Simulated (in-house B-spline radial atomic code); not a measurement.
# Cs¹⁴⁺: excited configurations in jj coupling

How much energy does it take to promote electrons of Cs¹⁴⁺ to other shells? Each configuration is solved by itself and compared with the reference.

The numbers are computed with in-house B-spline radial atomic code version 1 (Dirac-Hartree-Fock, average of configuration, Fermi nucleus, basis-set limit), except any that are marked as measured or tabulated.

### Step 1. What is computed

| Item | Value |
| --- | --- |
| element | caesium (Z = 55) |
| charge | +14 |
| electrons | 41 |
| configuration | 1s2 2s2 2p6 3s2 3p6 3d10 4s2 4p6 4d-4 4d+1 |
| Hamiltonian | Dirac-Coulomb |
| nucleus | Fermi, rms radius 4.804 fm |

In configurations, a minus sign after the shell means j = l − 1/2 and a plus sign j = l + 1/2; the count of electrons follows.

Settings, as recorded:

```ini
Z = 55
electrons = 41.0
configuration = 1s2 2s2 2p6 3s2 3p6 3d10 4s2 4p6 4d-4 4d+1
hamiltonian = dirac
method = hf
spin_polarised = False
nucleus = fermi
rms_radius = 4.8041
mass_number = 133
atomic_mass = 132.905451958
speed_of_light = 137.035999084
```

This reference run was done before. Its total energy is -7718.609292 hartree, and its levels are (the highest eight at most):

| orbital | occupation | energy (eV) | <r> (bohr) |
| --- | --- | --- | --- |
| 3p3/2 | 4 | -1317.83 | 0.2979 |
| 3d3/2 | 4 | -1059.99 | 0.2688 |
| 3d5/2 | 6 | -1042.34 | 0.2731 |
| 4s1/2 | 2 | -519.55 | 0.6689 |
| 4p1/2 | 2 | -465.48 | 0.6855 |
| 4p3/2 | 4 | -441.30 | 0.7069 |
| 4d3/2 | 4 | -352.76 | 0.7426 |
| 4d5/2 | 1 | -348.72 | 0.7496 |

### Step 2. Run with 1s2 2s2 2p6 3s2 3p6 3d10 4s2 4p-1 4p+4 4d-2 4d+3 5s1

Changes to the settings of step 1:

```diff
@@ -2,3 +2,3 @@
 electrons = 41.0
-configuration = 1s2 2s2 2p6 3s2 3p6 3d10 4s2 4p6 4d-4 4d+1
+configuration = 1s2 2s2 2p6 3s2 3p6 3d10 4s2 4p-1 4p+4 4d-2 4d+3 5s1
 hamiltonian = dirac
```

The program writes no log. Results of the run, from its result record (rounded, main fields):

```text
status: converged
scf [iteration, energy, orbital gradient]:
  - [1, -7688.84590111, 1.43]
  - [2, -7708.43771044, 0.489]
  - [3, -7710.167852, 0.157]
  - [4, -7710.37383056, 0.0526]
  - [5, -7710.39894563, 0.0194]
  - [6, -7710.40169168, 0.000765]
  - [7, -7710.40169748, 2.58e-05]
  - [8, -7710.40169748, 1.07e-06]
  - [9, -7710.40169748, 5.75e-08]
energy [hartree]: {"total": -7710.40169748, "kinetic": 8214.61415683, "nuclear": -18287.5580512, "coulomb": 2537.99105936, "exact_exchange": -175.448862448}
breit [hartree]: {"gaunt": 6.82593, "retardation": -0.7052119, "frequency_dependence": -0.07153386}
qed [hartree]: {"self_energy": 4.693032, "uehling": -0.6606962, "wichmann_kroll": 0.01614117}
recoil [hartree]: 0.02141053
total_with_corrections [hartree]: -7700.2826258
orbitals [hartree, bohr; first row names the columns]:
  - ["name", "occ", "eps", "<r>"]
  - ["1s1/2", 2.0, -1341.7685, 0.026103]
  - ["2s1/2", 2.0, -224.09167, 0.1115]
  - ["2p1/2", 2.0, -210.9538, 0.094096]
  - ["2p3/2", 4.0, -197.98319, 0.099916]
  - ["3s1/2", 2.0, -57.085141, 0.29614]
  - ["3p1/2", 2.0, -51.534645, 0.28697]
  - ["3p3/2", 4.0, -49.006148, 0.2977]
  - ["3d3/2", 4.0, -39.451644, 0.26911]
  - ["3d5/2", 6.0, -38.925074, 0.2727]
  - ["4s1/2", 2.0, -19.400782, 0.6645]
  - ["4p1/2", 1.0, -17.338198, 0.67993]
  - ["4p3/2", 4.0, -16.668811, 0.70124]
  - ["4d3/2", 2.0, -13.194796, 0.73519]
  - ["4d5/2", 3.0, -13.187066, 0.74018]
  - ["5s1/2", 1.0, -8.911881, 1.2937]
sum_r [bohr^k]: {"-1": 332.5061, "1": 15.73122, "2": 10.47749}
energy_minus_base [hartree]: 8.20759493
energy_minus_base_with_corrections [hartree]: 8.1910721
```

It took 1.2 s on 1 thread, shared host.

energy_minus_base is the energy less that of the reference run.

### Step 3. 1s2 2s2 2p6 3s2 3p6 3d-3 3d+6 4s2 4p6 4d-1 4d+4 7p+1

Changes to the settings of step 2:

```diff
@@ -2,3 +2,3 @@
 electrons = 41.0
-configuration = 1s2 2s2 2p6 3s2 3p6 3d10 4s2 4p-1 4p+4 4d-2 4d+3 5s1
+configuration = 1s2 2s2 2p6 3s2 3p6 3d-3 3d+6 4s2 4p6 4d-1 4d+4 7p+1
 hamiltonian = dirac
```

Main fields:

```text
status: converged
scf [iteration, energy, orbital gradient]:
  - [1, -7656.63621419, 1.45]
  - [2, -7681.04872962, 0.526]
  - [3, -7682.85215861, 0.172]
  - [4, -7683.08285406, 0.0554]
  - [5, -7683.11405728, 0.0206]
  - [6, -7683.11685091, 0.000621]
  - [7, -7683.11685503, 2.01e-05]
  - [8, -7683.11685503, 1.27e-06]
  - [9, -7683.11685503, 1.17e-07]
energy [hartree]: {"total": -7683.11685503, "kinetic": 8188.07866597, "nuclear": -18177.9329184, "coulomb": 2479.67514935, "exact_exchange": -172.937751901}
breit [hartree]: {"gaunt": 6.808268, "retardation": -0.7050171, "frequency_dependence": -0.07194037}
qed [hartree]: {"self_energy": 4.693615, "uehling": -0.660589, "wichmann_kroll": 0.01613905}
recoil [hartree]: 0.02140921
total_with_corrections [hartree]: -7673.01497011
orbitals [hartree, bohr; first row names the columns]:
  - ["name", "occ", "eps", "<r>"]
  - ["1s1/2", 2.0, -1343.81, 0.026104]
  - ["2s1/2", 2.0, -226.18941, 0.11145]
  - ["2p1/2", 2.0, -212.98472, 0.093987]
  - ["2p3/2", 4.0, -200.13559, 0.099876]
  - ["3s1/2", 2.0, -58.524834, 0.29457]
  - ["3p1/2", 2.0, -52.888418, 0.28472]
  - ["3p3/2", 4.0, -50.478957, 0.29561]
  - ["3d3/2", 3.0, -41.039224, 0.26612]
  - ["3d5/2", 6.0, -40.580834, 0.26966]
  - ["4s1/2", 2.0, -20.196719, 0.65687]
  - ["4p1/2", 2.0, -17.872155, 0.6717]
  - ["4p3/2", 4.0, -17.421018, 0.69086]
  - ["4d3/2", 1.0, -13.915273, 0.72084]
  - ["4d5/2", 4.0, -13.856157, 0.72506]
  - ["7p3/2", 1.0, -3.3620112, 3.3071]
sum_r [bohr^k]: {"-1": 330.5129, "1": 17.96871, "2": 20.9764}
energy_minus_base [hartree]: 35.4924374
energy_minus_base_with_corrections [hartree]: 35.4587278
```

It took 1.1 s on 1 thread, shared host.

### Step 4. 1s2 2s2 2p6 3s2 3p6 3d10 4s2 4p-2 4p+3 4d-1 4d+4 7s1

Changes to the settings of step 3:

```diff
@@ -2,3 +2,3 @@
 electrons = 41.0
-configuration = 1s2 2s2 2p6 3s2 3p6 3d-3 3d+6 4s2 4p6 4d-1 4d+4 7p+1
+configuration = 1s2 2s2 2p6 3s2 3p6 3d10 4s2 4p-2 4p+3 4d-1 4d+4 7s1
 hamiltonian = dirac
```

Main fields:

```text
status: converged
scf [iteration, energy, orbital gradient]:
  - [1, -7683.66700082, 1.44]
  - [2, -7703.75746742, 0.491]
  - [3, -7705.31001035, 0.157]
  - [4, -7705.50002213, 0.0504]
  - [5, -7705.52420802, 0.0195]
  - [6, -7705.52665529, 0.000772]
  - [7, -7705.5266596, 1.86e-05]
  - [8, -7705.5266596, 1.22e-06]
  - [9, -7705.5266596, 1.21e-07]
energy [hartree]: {"total": -7705.5266596, "kinetic": 8210.40642637, "nuclear": -18261.1625956, "coulomb": 2520.82123561, "exact_exchange": -175.591726006}
breit [hartree]: {"gaunt": 6.8272, "retardation": -0.7048741, "frequency_dependence": -0.07092851}
qed [hartree]: {"self_energy": 4.689631, "uehling": -0.660397, "wichmann_kroll": 0.01613414}
recoil [hartree]: 0.02138818
total_with_corrections [hartree]: -7695.40850599
orbitals [hartree, bohr; first row names the columns]:
  - ["name", "occ", "eps", "<r>"]
  - ["1s1/2", 2.0, -1342.2297, 0.026103]
  - ["2s1/2", 2.0, -224.54596, 0.1115]
  - ["2p1/2", 2.0, -211.42227, 0.094069]
  - ["2p3/2", 4.0, -198.44119, 0.099928]
  - ["3s1/2", 2.0, -57.517407, 0.29616]
  - ["3p1/2", 2.0, -52.015194, 0.28639]
  - ["3p3/2", 4.0, -49.426074, 0.29816]
  - ["3d3/2", 4.0, -39.874241, 0.26917]
  - ["3d5/2", 6.0, -39.382646, 0.27255]
  - ["4s1/2", 2.0, -19.795499, 0.66375]
  - ["4p1/2", 2.0, -17.571249, 0.67953]
  - ["4p3/2", 3.0, -17.14358, 0.69887]
  - ["4d3/2", 1.0, -13.675488, 0.73102]
  - ["4d5/2", 4.0, -13.534643, 0.73812]
  - ["7s1/2", 1.0, -3.5959535, 3.1494]
sum_r [bohr^k]: {"-1": 332.0261, "1": 17.54892, "2": 19.58352}
energy_minus_base [hartree]: 13.0826328
energy_minus_base_with_corrections [hartree]: 13.0651919
```

Run time: 1.1 s. Hardware: 1 thread, shared host.

### Step 5. Run with 1s2 2s2 2p6 3s2 3p6 3d-3 3d+6 4s2 4p6 4d-1 4d+4 8p-1

Changes to the settings of step 4:

```diff
@@ -2,3 +2,3 @@
 electrons = 41.0
-configuration = 1s2 2s2 2p6 3s2 3p6 3d10 4s2 4p-2 4p+3 4d-1 4d+4 7s1
+configuration = 1s2 2s2 2p6 3s2 3p6 3d-3 3d+6 4s2 4p6 4d-1 4d+4 8p-1
 hamiltonian = dirac
```

Main fields:

```text
status: converged
scf [iteration, energy, orbital gradient]:
  - [1, -7655.69508483, 1.45]
  - [2, -7680.20688738, 0.525]
  - [3, -7681.96136757, 0.173]
  - [4, -7682.18736763, 0.0559]
  - [5, -7682.21835524, 0.0205]
  - [6, -7682.22105316, 0.000589]
  - [7, -7682.22105675, 2.01e-05]
  - [8, -7682.22105676, 9.96e-07]
  - [9, -7682.22105676, 7.64e-08]
energy [hartree]: {"total": -7682.22105676, "kinetic": 8187.2391789, "nuclear": -18172.4497775, "coulomb": 2475.90904118, "exact_exchange": -172.919499362}
breit [hartree]: {"gaunt": 6.808121, "retardation": -0.7049162, "frequency_dependence": -0.07188751}
qed [hartree]: {"self_energy": 4.693554, "uehling": -0.6605947, "wichmann_kroll": 0.01613919}
recoil [hartree]: 0.02140654
total_with_corrections [hartree]: -7672.11923526
orbitals [hartree, bohr; first row names the columns]:
  - ["name", "occ", "eps", "<r>"]
  - ["1s1/2", 2.0, -1343.9097, 0.026104]
  - ["2s1/2", 2.0, -226.2871, 0.11145]
  - ["2p1/2", 2.0, -213.08443, 0.093985]
  - ["2p3/2", 4.0, -200.23262, 0.099876]
  - ["3s1/2", 2.0, -58.619402, 0.29456]
  - ["3p1/2", 2.0, -52.985032, 0.2847]
  - ["3p3/2", 4.0, -50.572405, 0.29561]
  - ["3d3/2", 3.0, -41.134885, 0.26611]
  - ["3d5/2", 6.0, -40.675607, 0.26964]
  - ["4s1/2", 2.0, -20.285995, 0.65678]
  - ["4p1/2", 2.0, -17.96365, 0.67147]
  - ["4p3/2", 4.0, -17.508508, 0.69081]
  - ["4d3/2", 1.0, -14.004772, 0.72059]
  - ["4d5/2", 4.0, -13.944388, 0.72482]
  - ["8p1/2", 1.0, -2.4661263, 4.5179]
sum_r [bohr^k]: {"-1": 330.4132, "1": 19.17725, "2": 31.52955}
energy_minus_base [hartree]: 36.3882357
energy_minus_base_with_corrections [hartree]: 36.3544626
```

Wall time 1.1 s (1 thread, shared host).

### Step 6. 1s2 2s2 2p6 3s2 3p6 3d-3 3d+6 4s2 4p6 4d-1 4d+4 7s1

Changes to the settings of step 5:

```diff
@@ -2,3 +2,3 @@
 electrons = 41.0
-configuration = 1s2 2s2 2p6 3s2 3p6 3d-3 3d+6 4s2 4p6 4d-1 4d+4 8p-1
+configuration = 1s2 2s2 2p6 3s2 3p6 3d-3 3d+6 4s2 4p6 4d-1 4d+4 7s1
 hamiltonian = dirac
```

Main fields:

```text
status: converged
scf [iteration, energy, orbital gradient]:
  - [1, -7656.89205971, 1.45]
  - [2, -7681.3499283, 0.525]
  - [3, -7683.10776097, 0.173]
  - [4, -7683.33389424, 0.0558]
  - [5, -7683.36482882, 0.0205]
  - [6, -7683.36753187, 0.000584]
  - [7, -7683.36753535, 1.9e-05]
  - [8, -7683.36753535, 6.14e-07]
  - [9, -7683.36753535, 7.22e-08]
energy [hartree]: {"total": -7683.36753535, "kinetic": 8188.45110144, "nuclear": -18179.1906159, "coulomb": 2480.31352837, "exact_exchange": -172.941549256}
breit [hartree]: {"gaunt": 6.80807, "retardation": -0.704882, "frequency_dependence": -0.07188057}
qed [hartree]: {"self_energy": 4.694502, "uehling": -0.6607172, "wichmann_kroll": 0.01614213}
recoil [hartree]: 0.0214123
total_with_corrections [hartree]: -7673.26488831
orbitals [hartree, bohr; first row names the columns]:
  - ["name", "occ", "eps", "<r>"]
  - ["1s1/2", 2.0, -1343.7956, 0.026104]
  - ["2s1/2", 2.0, -226.17539, 0.11145]
  - ["2p1/2", 2.0, -212.97006, 0.093986]
  - ["2p3/2", 4.0, -200.11968, 0.099876]
  - ["3s1/2", 2.0, -58.510413, 0.29456]
  - ["3p1/2", 2.0, -52.872745, 0.28472]
  - ["3p3/2", 4.0, -50.461891, 0.29562]
  - ["3d3/2", 3.0, -41.023152, 0.26612]
  - ["3d5/2", 6.0, -40.564352, 0.26965]
  - ["4s1/2", 2.0, -20.182805, 0.65677]
  - ["4p1/2", 2.0, -17.856675, 0.6717]
  - ["4p3/2", 4.0, -17.403808, 0.69096]
  - ["4d3/2", 1.0, -13.899415, 0.72087]
  - ["4d5/2", 4.0, -13.839743, 0.7251]
  - ["7s1/2", 1.0, -3.6127123, 3.1354]
sum_r [bohr^k]: {"-1": 330.5357, "1": 17.79733, "2": 19.72252}
energy_minus_base [hartree]: 35.2417571
energy_minus_base_with_corrections [hartree]: 35.2088096
```

Run time: 1.1 s. Hardware: 1 thread, shared host.

### Step 7. Run with 1s2 2s2 2p6 3s2 3p6 3d10 4s2 4p6 4d-3 4d+2

Changes to the settings of step 6:

```diff
@@ -2,3 +2,3 @@
 electrons = 41.0
-configuration = 1s2 2s2 2p6 3s2 3p6 3d-3 3d+6 4s2 4p6 4d-1 4d+4 7s1
+configuration = 1s2 2s2 2p6 3s2 3p6 3d10 4s2 4p6 4d-3 4d+2
 hamiltonian = dirac
```

Main fields:

```text
status: converged
scf [iteration, energy, orbital gradient]:
  - [1, -7697.20223539, 1.3]
  - [2, -7716.69623685, 0.491]
  - [3, -7718.25765121, 0.155]
  - [4, -7718.44771917, 0.0494]
  - [5, -7718.47180448, 0.0195]
  - [6, -7718.47425366, 0.000616]
  - [7, -7718.47425793, 2.19e-05]
  - [8, -7718.47425794, 1.01e-06]
  - [9, -7718.47425794, 6.6e-08]
energy [hartree]: {"total": -7718.47425794, "kinetic": 8223.72821499, "nuclear": -18325.1038615, "coulomb": 2560.90837597, "exact_exchange": -178.006987381}
breit [hartree]: {"gaunt": 6.845494, "retardation": -0.7073086, "frequency_dependence": -0.07137575}
qed [hartree]: {"self_energy": 4.688279, "uehling": -0.6601595, "wichmann_kroll": 0.01612852}
recoil [hartree]: 0.02139796
total_with_corrections [hartree]: -7708.34180273
orbitals [hartree, bohr; first row names the columns]:
  - ["name", "occ", "eps", "<r>"]
  - ["1s1/2", 2.0, -1341.0697, 0.026104]
  - ["2s1/2", 2.0, -223.46203, 0.11152]
  - ["2p1/2", 2.0, -210.36745, 0.094099]
  - ["2p3/2", 4.0, -197.33349, 0.099927]
  - ["3s1/2", 2.0, -56.524781, 0.29638]
  - ["3p1/2", 2.0, -51.027817, 0.28672]
  - ["3p3/2", 4.0, -48.442683, 0.29793]
  - ["3d3/2", 4.0, -38.930263, 0.26932]
  - ["3d5/2", 6.0, -38.336322, 0.27307]
  - ["4s1/2", 2.0, -19.098126, 0.66883]
  - ["4p1/2", 2.0, -17.010339, 0.68558]
  - ["4p3/2", 4.0, -16.271686, 0.70666]
  - ["4d3/2", 3.0, -12.955564, 0.74215]
  - ["4d5/2", 2.0, -12.827611, 0.74931]
sum_r [bohr^k]: {"-1": 333.1887, "1": 15.1973, "2": 9.266951}
energy_minus_base [hartree]: 0.135034477
energy_minus_base_with_corrections [hartree]: 0.131895174
```

It took 0.69 s on 1 thread, shared host.

### Step 8. 1s2 2s2 2p6 3s2 3p6 3d10 4s2 4p6 4d-1 4d+4

Changes to the settings of step 7:

```diff
@@ -2,3 +2,3 @@
 electrons = 41.0
-configuration = 1s2 2s2 2p6 3s2 3p6 3d10 4s2 4p6 4d-3 4d+2
+configuration = 1s2 2s2 2p6 3s2 3p6 3d10 4s2 4p6 4d-1 4d+4
 hamiltonian = dirac
```

Main fields:

```text
status: converged
scf [iteration, energy, orbital gradient]:
  - [1, -7697.03277555, 1.31]
  - [2, -7716.48999342, 0.485]
  - [3, -7718.04980191, 0.156]
  - [4, -7718.23911885, 0.0493]
  - [5, -7718.26303601, 0.0193]
  - [6, -7718.2654821, 0.000604]
  - [7, -7718.26548641, 2.36e-05]
  - [8, -7718.26548642, 1.17e-06]
  - [9, -7718.26548642, 1.17e-07]
energy [hartree]: {"total": -7718.26548642, "kinetic": 8223.10392658, "nuclear": -18323.6154938, "coulomb": 2560.2358077, "exact_exchange": -177.989726905}
breit [hartree]: {"gaunt": 6.839666, "retardation": -0.7073097, "frequency_dependence": -0.07148475}
qed [hartree]: {"self_energy": 4.688911, "uehling": -0.6601644, "wichmann_kroll": 0.01612864}
recoil [hartree]: 0.02139783
total_with_corrections [hartree]: -7708.13834185
orbitals [hartree, bohr; first row names the columns]:
  - ["name", "occ", "eps", "<r>"]
  - ["1s1/2", 2.0, -1341.0974, 0.026104]
  - ["2s1/2", 2.0, -223.48523, 0.11151]
  - ["2p1/2", 2.0, -210.34547, 0.094084]
  - ["2p3/2", 4.0, -197.3825, 0.099933]
  - ["3s1/2", 2.0, -56.541887, 0.29637]
  - ["3p1/2", 2.0, -51.029069, 0.28664]
  - ["3p3/2", 4.0, -48.467704, 0.29797]
  - ["3d3/2", 4.0, -38.881906, 0.26951]
  - ["3d5/2", 6.0, -38.396871, 0.27291]
  - ["4s1/2", 2.0, -19.107388, 0.6687]
  - ["4p1/2", 2.0, -16.81798, 0.68573]
  - ["4p3/2", 4.0, -16.379444, 0.70615]
  - ["4d3/2", 1.0, -12.937981, 0.74214]
  - ["4d5/2", 4.0, -12.851284, 0.7488]
sum_r [bohr^k]: {"-1": 333.1616, "1": 15.20736, "2": 9.283985}
energy_minus_base [hartree]: 0.343805993
energy_minus_base_with_corrections [hartree]: 0.335356049
```

Wall time 0.7 s (1 thread, shared host).

### Step 9. Configuration 1s2 2s2 2p6 3s2 3p6 3d10 4s2 4p6 4d+5

Changes to the settings of step 8:

```diff
@@ -2,3 +2,3 @@
 electrons = 41.0
-configuration = 1s2 2s2 2p6 3s2 3p6 3d10 4s2 4p6 4d-1 4d+4
+configuration = 1s2 2s2 2p6 3s2 3p6 3d10 4s2 4p6 4d+5
 hamiltonian = dirac
```

Main fields:

```text
status: converged
scf [iteration, energy, orbital gradient]:
  - [1, -7696.97215026, 1.33]
  - [2, -7716.62334816, 0.483]
  - [3, -7717.99371091, 0.157]
  - [4, -7718.16631555, 0.0518]
  - [5, -7718.18970716, 0.019]
  - [6, -7718.19176566, 0.000571]
  - [7, -7718.19176835, 2.19e-05]
  - [8, -7718.19176836, 1.1e-06]
  - [9, -7718.19176836, 1.37e-07]
energy [hartree]: {"total": -7718.19176836, "kinetic": 8222.82221388, "nuclear": -18322.9351339, "coulomb": 2560.89989806, "exact_exchange": -178.978746352}
breit [hartree]: {"gaunt": 6.837239, "retardation": -0.7073113, "frequency_dependence": -0.07153932}
qed [hartree]: {"self_energy": 4.689226, "uehling": -0.6601667, "wichmann_kroll": 0.01612869}
recoil [hartree]: 0.02139779
total_with_corrections [hartree]: -7708.06679378
orbitals [hartree, bohr; first row names the columns]:
  - ["name", "occ", "eps", "<r>"]
  - ["1s1/2", 2.0, -1341.1101, 0.026104]
  - ["2s1/2", 2.0, -223.49566, 0.11151]
  - ["2p1/2", 2.0, -210.33328, 0.094076]
  - ["2p3/2", 4.0, -197.40585, 0.099936]
  - ["3s1/2", 2.0, -56.549518, 0.29636]
  - ["3p1/2", 2.0, -51.028771, 0.28659]
  - ["3p3/2", 4.0, -48.479305, 0.298]
  - ["3d3/2", 4.0, -38.85683, 0.26961]
  - ["3d5/2", 6.0, -38.426252, 0.27284]
  - ["4s1/2", 2.0, -19.111535, 0.66864]
  - ["4p1/2", 2.0, -16.721296, 0.68582]
  - ["4p3/2", 4.0, -16.432889, 0.70591]
  - ["4d5/2", 5.0, -12.862681, 0.74856]
sum_r [bohr^k]: {"-1": 333.1493, "1": 15.21182, "2": 9.291446}
energy_minus_base [hartree]: 0.417524055
energy_minus_base_with_corrections [hartree]: 0.406904123
```

Wall time 0.65 s (1 thread, shared host).

### Step 10. Energies above the reference

| net move | configuration | energy above the reference (eV) | with Breit, QED, recoil (eV) | largest <r> (bohr) |
| --- | --- | --- | --- | --- |
| 4d3/2 → 4d5/2 | 1s2 2s2 2p6 3s2 3p6 3d10 4s2 4p6 4d-3 4d+2 | 3.674 | 3.589 | 0.749 |
| 3×4d3/2 → 3×4d5/2 | 1s2 2s2 2p6 3s2 3p6 3d10 4s2 4p6 4d-1 4d+4 | 9.355 | 9.126 | 0.749 |
| 4×4d3/2 → 4×4d5/2 | 1s2 2s2 2p6 3s2 3p6 3d10 4s2 4p6 4d+5 | 11.361 | 11.072 | 0.749 |
| 2×4d3/2, 4p1/2 → 2×4d5/2, 5s | 1s2 2s2 2p6 3s2 3p6 3d10 4s2 4p-1 4p+4 4d-2 4d+3 5s1 | 223.34 | 222.89 | 1.29 |
| 3×4d3/2, 4p3/2 → 3×4d5/2, 7s | 1s2 2s2 2p6 3s2 3p6 3d10 4s2 4p-2 4p+3 4d-1 4d+4 7s1 | 356.00 | 355.52 | 3.15 |
| 3d3/2, 3×4d3/2 → 3×4d5/2, 7s | 1s2 2s2 2p6 3s2 3p6 3d-3 3d+6 4s2 4p6 4d-1 4d+4 7s1 | 958.98 | 958.08 | 3.14 |
| 3d3/2, 3×4d3/2 → 3×4d5/2, 7p3/2 | 1s2 2s2 2p6 3s2 3p6 3d-3 3d+6 4s2 4p6 4d-1 4d+4 7p+1 | 965.80 | 964.88 | 3.31 |
| 3d3/2, 3×4d3/2 → 3×4d5/2, 8p1/2 | 1s2 2s2 2p6 3s2 3p6 3d-3 3d+6 4s2 4p6 4d-1 4d+4 8p-1 | 990.17 | 989.26 | 4.52 |

**Reading.** The lowest of them is 4d3/2 → 4d5/2 at 3.674 eV and the highest 3d3/2, 3×4d3/2 → 3×4d5/2, 8p1/2 at 990.17 eV. Koopmans' estimate of the ionisation threshold is 348.72 eV; 4 configurations exceed it by over 2 % and could autoionise. Two partly filled shells share a symmetry and can mix in the average, which may lower the energy, for: 3d3/2, 3×4d3/2 → 3×4d5/2, 7s; 3d3/2, 3×4d3/2 → 3×4d5/2, 7p3/2; 3d3/2, 3×4d3/2 → 3×4d5/2, 8p1/2. These are averages over configurations, without correlation, not spectroscopic levels.
